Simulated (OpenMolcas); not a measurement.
# CH6ClSi2 (SMILES C[Si]([SiH3])Cl), step by step, part 3 of 4

OpenMolcas 26.06. The steps go on from the part before.

## Step 5: An energy scan at SC-NEVPT2(3,3)/ANO-R1 (sfX2C, RICD fitting, pt2 variant SC-NEVPT2) (run 4)

Input file step4.input:

```
>>> COPY $CurrDir/step2.RasOrb $Project.RasOrb
>>> ForEach K in (1, 2, 3, 4, 5, 6, 7, 8, 9)

&GATEWAY
 Coord
 $CurrDir/point$K.xyz
 Basis
 ANO-R1
 Group
 NoSym
 RICD

&SEWARD

&RASSCF
 FileOrb
 $Project.RasOrb
 Spin
 2
 Nactel
 3 0 0
 Inactive
 27
 Ras2
 3
 OrbListing
 Nothing

&CASPT2
 SC-NEVPT2
 Frozen
 16
>>> EndDo
```

Command:

```console
export MOLCAS_MEM=1860
pymolcas step4.input > step4.log
```

What it wrote:

```text
--- Start Module: gateway ---

                                              &GATEWAY

                       available to each process: 1.9 GB of memory, 1 thread

++    Symmetry information:
      ---------------------

                    Character Table for C1

                             E
                    a        1  x, y, xy, Rz, z, xz, Ry, yz, Rx, I
--

++    Basis set information:
      ----------------------

      Basis set label: C.ANO-R...3S2P1D.

      Electronic valence basis set:
      ------------------
      Associated Effective Charge   6.000000 au
      Associated Actual Charge      6.000000 au
      Nuclear Model: Finite nucleus - Gaussian distribution
        Gaussian exponent, Xi/bohr**(-2):  6.80775E+08

      Shell  nPrim  nBasis  Cartesian Spherical Contaminant
         s      12       3        X
         p       7       2        X
         d       3       1                 X

      Basis set label: SI.ANO-R...4S3P1D.

      Electronic valence basis set:
      ------------------
      Associated Effective Charge  14.000000 au
      Associated Actual Charge     14.000000 au
      Nuclear Model: Finite nucleus - Gaussian distribution
        Gaussian exponent, Xi/bohr**(-2):  4.34677E+08

      Shell  nPrim  nBasis  Cartesian Spherical Contaminant
         s      16       4        X
         p      11       3        X
         d       7       1                 X

      Basis set label: CL.ANO-R...4S3P1D.

      Electronic valence basis set:
      ------------------
      Associated Effective Charge  17.000000 au
      Associated Actual Charge     17.000000 au
      Nuclear Model: Finite nucleus - Gaussian distribution
        Gaussian exponent, Xi/bohr**(-2):  3.84638E+08

      Shell  nPrim  nBasis  Cartesian Spherical Contaminant
         s      17       4        X
         p      11       3        X
         d       7       1                 X

      Basis set label: H.ANO-R...2S1P.

      Electronic valence basis set:
      ------------------
      Associated Effective Charge   1.000000 au
      Associated Actual Charge      1.000000 au
      Nuclear Model: Finite nucleus - Gaussian distribution
        Gaussian exponent, Xi/bohr**(-2):  2.12482E+09

      Shell  nPrim  nBasis  Cartesian Spherical Contaminant
         s       7       2        X
         p       4       1        X
--

++    Molecular structure info:
      -------------------------

                    ************************************************
                    **** Cartesian Coordinates / bohr, angstrom ****
                    ************************************************

     Center  Label                x              y              z                     x              y              z
        1      C1              -1.376388       2.711148      -1.473064             -0.728353       1.434678      -0.779512
        2      SI2             -0.574766      -0.734389      -1.447364             -0.304153      -0.388622      -0.765912
        3      SI3              2.537424      -1.918303       1.456767              1.342747      -1.015122       0.770888
[... 6 lines of this table left out ...]
       10      H10              4.908463      -0.542393       0.826355              2.597447      -0.287022       0.437288

                    ***************************************
                    *    InterNuclear Distances / bohr    *
                    ***************************************

               1 C1            2 SI2           3 SI3           4 CL4           5 H5            6 H6
    1 C1       0.000000
    2 SI2      3.537653        0.000000
    3 SI3      6.733027        4.418298        0.000000
    4 CL4      6.044703        3.918196        6.774457        0.000000
[... 5 lines of this table left out ...]
   10 H10      7.441251        5.939062        2.812894        9.147327        6.914308        8.038391

               7 H7            8 H8            9 H9           10 H10
    7 H7       0.000000
    8 H8      10.557791        0.000000
    9 H9       9.500051        4.580350        0.000000
   10 H10      9.308378        4.581845        4.575101        0.000000

                    *******************************************
                    *    InterNuclear Distances / angstrom    *
                    *******************************************

               1 C1            2 SI2           3 SI3           4 CL4           5 H5            6 H6
    1 C1       0.000000
    2 SI2      1.872045        0.000000
    3 SI3      3.562964        2.338062        0.000000
    4 CL4      3.198719        2.073420        3.584888        0.000000
[... 5 lines of this table left out ...]
   10 H10      3.937740        3.142816        1.488520        4.840557        3.658894        4.253733

               7 H7            8 H8            9 H9           10 H10
    7 H7       0.000000
    8 H8       5.586942        0.000000
    9 H9       5.027211        2.423817        0.000000
   10 H10      4.925781        2.424608        2.421039        0.000000

                    **************************************
                    *    Valence Bond Angles / degree    *
                    **************************************
                          Atom centers                 Phi
                      5 H5       1 C1       6 H6       108.71
                      5 H5       1 C1       7 H7       108.61
                      6 H6       1 C1       7 H7       108.42
                      8 H8       3 SI3      9 H9       109.10
                      8 H8       3 SI3     10 H10      109.24
                      9 H9       3 SI3     10 H10      108.74
--

[... 125 lines left out ...]
                                         RASSCF iterations: Energy and convergence statistics
[... 23 lines left out ...]
      conf/sym  111     Coeff  Weight
[... 24 lines left out ...]
      Final state energy(ies):
[... 112 lines left out ...]
      Spin density orbitals for root   1 are written to the SPDORB.1 file
[... 93 lines left out ...]
      Reference energy:       -1081.4329157561
[... 16 lines left out ...]
      Total energy:           -1081.8804173346
[... 297 lines left out ...]
      Convergence after 12 iterations
[... 16 lines left out ...]
      Natural orbitals and occupation numbers for root  1
[... 23 lines left out ...]
::    RASSCF root number  1 Total energy:  -1081.44406811
[... 121 lines left out ...]
 ###    WARNING: User changed nr of frozen orbitals.                         ###
[... 84 lines left out ...]
      Total energy:           -1081.8919806056
[... 15 lines left out ...]
      Reference weight:           0.84151
[... 303 lines left out ...]
      Note: transformation to natural orbitals
[... 12 lines left out ...]
      *                                                    Final results                                                     *
[... 20 lines left out ...]
      Von Neumann Entropy (Root   1) =  0.59308
[... 166 lines left out ...]
      Imaginary shift                            0.00
[... 40 lines left out ...]
      Reference weight:           0.84016
[... 27 lines left out ...]
::    SC-NEVPT2 Root  1     Total energy:  -1081.88683624
[... 292 lines left out ...]
      printout of CI-coefficients larger than  0.05 for root  1
[... 12 lines left out ...]
++    Final optimization conditions:
[... 46 lines left out ...]
      Dipole Moment (debye):
[... 155 lines left out ...]
 Compute H0 matrices for state    1
[... 29 lines left out ...]
  FINAL SC-NEVPT2 RESULT:
[... 223 lines left out ...]
      Nuclear repulsion energy =  255.68087815
[... 90 lines left out ...]
      energy=   -1081.385768
[... 15 lines left out ...]
      RASSCF energy for state  1                  -1081.38576765
[... 121 lines left out ...]
      Natural orbitals for root   1 are written to the RASORB.1 file
[... 92 lines left out ...]
  FINAL PC-NEVPT2 RESULT:
[... 15 lines left out ...]
      Reference energy:       -1081.3857676529
[... 287 lines left out ...]
                                         RASSCF iterations: Energy and convergence statistics
[... 23 lines left out ...]
      conf/sym  111     Coeff  Weight
[... 24 lines left out ...]
      Final state energy(ies):
[... 112 lines left out ...]
      Spin density orbitals for root   1 are written to the SPDORB.1 file
[... 93 lines left out ...]
      Reference energy:       -1081.3470700906
[... 16 lines left out ...]
      Total energy:           -1081.7887121489
[... 295 lines left out ...]
      Convergence after 11 iterations
[... 16 lines left out ...]
      Natural orbitals and occupation numbers for root  1
[... 23 lines left out ...]
::    RASSCF root number  1 Total energy:  -1081.31397057
[... 121 lines left out ...]
 ###    WARNING: User changed nr of frozen orbitals.                         ###
[... 84 lines left out ...]
      Total energy:           -1081.7525216555
[... 15 lines left out ...]
      Reference weight:           0.84029
[... 301 lines left out ...]
      Note: transformation to natural orbitals
[... 13 lines left out ...]
      *                                                    Final results                                                     *
[... 20 lines left out ...]
      Von Neumann Entropy (Root   1) =  1.32583
[... 166 lines left out ...]
      Imaginary shift                            0.00
[... 40 lines left out ...]
      Reference weight:           0.84112
[... 27 lines left out ...]
::    SC-NEVPT2 Root  1     Total energy:  -1081.72631240
[... 290 lines left out ...]
      printout of CI-coefficients larger than  0.05 for root  1
[... 14 lines left out ...]
++    Final optimization conditions:
[... 46 lines left out ...]
      Dipole Moment (debye):
[... 37 lines left out ...]
                   C1       SI2      SI3      CL4      H5       H6       H7       H8       H9       H10
      Nuclear      6.0000  14.0000  14.0000  17.0000   1.0000   1.0000   1.0000   1.0000   1.0000   1.0000
      Electronic  -6.6940 -13.5217 -13.7836 -17.2864  -1.0135  -0.7518  -0.7451  -1.0610  -1.0711  -1.0718

      Total       -0.6940   0.4783   0.2164  -0.2864  -0.0135   0.2482   0.2549  -0.0610  -0.0711  -0.0718
--

      Natural Bond Order analysis for root number:  1

++    Natural Bond Order analysis
      ---------------------------
      Based on LoProp computed density
      -------------------------------------------------------------------------------------
      Atom A       Atom B       Bond Order | Atom A       Atom B       Bond Order
        SI3          H8             0.796  |   SI3          H9             0.796
        SI3          H10            0.797  |
      -------------------------------------------------------------------------------------
      NBO located      4.778 electrons involved in    3 bonds.
      NBO located      0.998 non-bonded electrons on atom C1
      NBO located      0.998 non-bonded electrons on atom SI2
      NBO located      1.000 non-bonded electrons on atom SI2
      NBO located      1.000 non-bonded electrons on atom SI2
      NBO located      0.999 non-bonded electrons on atom SI2
      NBO located      0.999 non-bonded electrons on atom SI2
      NBO located      0.974 non-bonded electrons on atom SI3
      NBO located      1.000 non-bonded electrons on atom SI3
      NBO located      0.999 non-bonded electrons on atom SI3
      NBO located      0.992 non-bonded electrons on atom SI3
      NBO located      0.992 non-bonded electrons on atom SI3
      NBO located      1.001 non-bonded electrons on atom CL4
      NBO located      0.998 non-bonded electrons on atom CL4
      NBO located      1.000 non-bonded electrons on atom CL4
      NBO located      1.000 non-bonded electrons on atom CL4
      NBO located      1.000 non-bonded electrons on atom CL4
      NBO located      1.000 non-bonded electrons on atom CL4
      The remaining    9.766 electrons are to be considered as diffuse
--

--

      Average orbitals are written to the RASORB file
      Natural orbitals for root   1 are written to the RASORB.1 file
      Spin density orbitals for root   1 are written to the SPDORB.1 file

--- Stop Module: rasscf /rc=_RC_ALL_IS_WELL_ ---
--- Module rasscf spent 2 seconds ---

--- Start Module: caspt2 ---

                                              &CASPT2

                       available to each process: 1.9 GB of memory, 1 thread

 ###############################################################################
 ###    WARNING: User changed nr of frozen orbitals.                         ###
 ###############################################################################

++    Wave function specifications:
      -----------------------------

      Number of closed shell electrons          22
      Number of electrons in active shells       3
      Max number of holes in RAS1 space          0
      Max number of electrons in RAS3 space      0
      Number of inactive orbitals               11
      Number of active orbitals                  3
      Number of secondary orbitals              68
      Spin quantum number                      0.5
      State symmetry                             1
      Number of CSFs                             8
      Number of CASSCF root(s) available         1
      NEVPT2 state passed to geometry opt.       1
      A file JOBMIX will be created
      This is a CASSCF or RASSCF reference function
--

++    Orbital specifications:
      -----------------------

      Symmetry species                           1
                                                 a
      Frozen orbitals                           16
      Inactive orbitals                         11
      Active orbitals                            3
      Secondary orbitals                        68
      Deleted orbitals                           0
      Number of basis functions                 98
--

++    NEVPT2 specifications:
      ----------------------

      Type of calculation                        SS-NEVPT2
      Internal contraction for energies          partially and strongly contracted
                                                 (PC-NEVPT2 and SC-NEVPT2)
      Denominator threshold for SC-NEVPT2        1.00E-09
      Fock operator                              state-specific
      0th-order Hamiltonian                      DYALL
      IPEA shift                                 0.00
      Real shift                                 0.00
      Imaginary shift                            0.00
      The input orbitals will be transformed to quasi-canonical
--

--------------------------------------------------------------------------------
 Estimated memory requirements:
  POLY3 :                   250248
  RHS:                      586568
  SIGMA :                   559672
  PRPCTL:                        0
 Available workspace:    232484322

++ NEVPT2 computation for group   1

********************************************************************************
 Multi-State initialization phase begins for group   1
--------------------------------------------------------------------------------
********************************************************************************
 Compute H0 matrices for state    1
--------------------------------------------------------------------------------
--------------------------------------------------------------------------------
 H0 matrices have been computed.

********************************************************************************
  NEVPT2 EQUATION SOLUTION
--------------------------------------------------------------------------------

  Total nr of NEVPT2 parameters:
   Before reduction:      494470
   After  reduction:      484316

 Variance of |WF0>:       1.1311306852
-----------------------------------------------------------------------------------------------------------------------------

  FINAL PC-NEVPT2 RESULT:

      Reference energy:       -1081.2812793460
      E2 (Non-variational):      -0.4332327741
      E2 (Variational):          -0.4332327741
      Total energy:           -1081.7145121201
      Residual norm:              0.0000000000
      Reference weight:           0.84204

      Contributions to the PC-NEVPT2 correlation energy
      Active & Virtual Only:         -0.0008500748
      One Inactive Excited:          -0.0613748451
      Two Inactive Excited:          -0.3710078542

  FINAL SC-NEVPT2 RESULT:

      Reference energy:       -1081.2812793460
      E2 (Non-variational):      -0.4331534301
      E2 (Variational):          -0.4331534301
      Total energy:           -1081.7144327761
      Residual norm:              0.0000000000
      Reference weight:           0.84219

      Contributions to the SC-NEVPT2 correlation energy
      Active & Virtual only:         -0.0008488578
      One Inactive Excited:          -0.0612979534
      Two Inactive Excited:          -0.3710066189

   (Skip denominator check etc. with SC-NEVPT2 wavefunction)

   (Skipping property calculation,
    use PROP keyword to activate)
--

  Total SC-NEVPT2 energies:
::    SC-NEVPT2 Root  1     Total energy:  -1081.71443278

  A NEW JOBIPH FILE NAMED 'JOBMIX' IS PREPARED.
********************************************************************************
--- Stop Module: caspt2 /rc=_RC_ALL_IS_WELL_ ---

>>> END FOREACH

.##################.
.# Happy landing! #.
.##################.

    Timing: Wall=57.47 User=53.80 System=3.58
```

It took 58 s on 1 thread of Intel Xeon 6975P-C (Granite Rapids), shared host; peak memory 0.091 GiB.

The scan, from its lowest point:

```tsv
H5–C1 (Å)	energy (kJ/mol)
0.984	28.8
1.093	0.0
1.202	12.0
1.366	66.6
1.585	160.7
1.858	269.6
2.186	365.1
2.623	433.4
3.278	464.6
```

(Continued in part 4 of 4.)
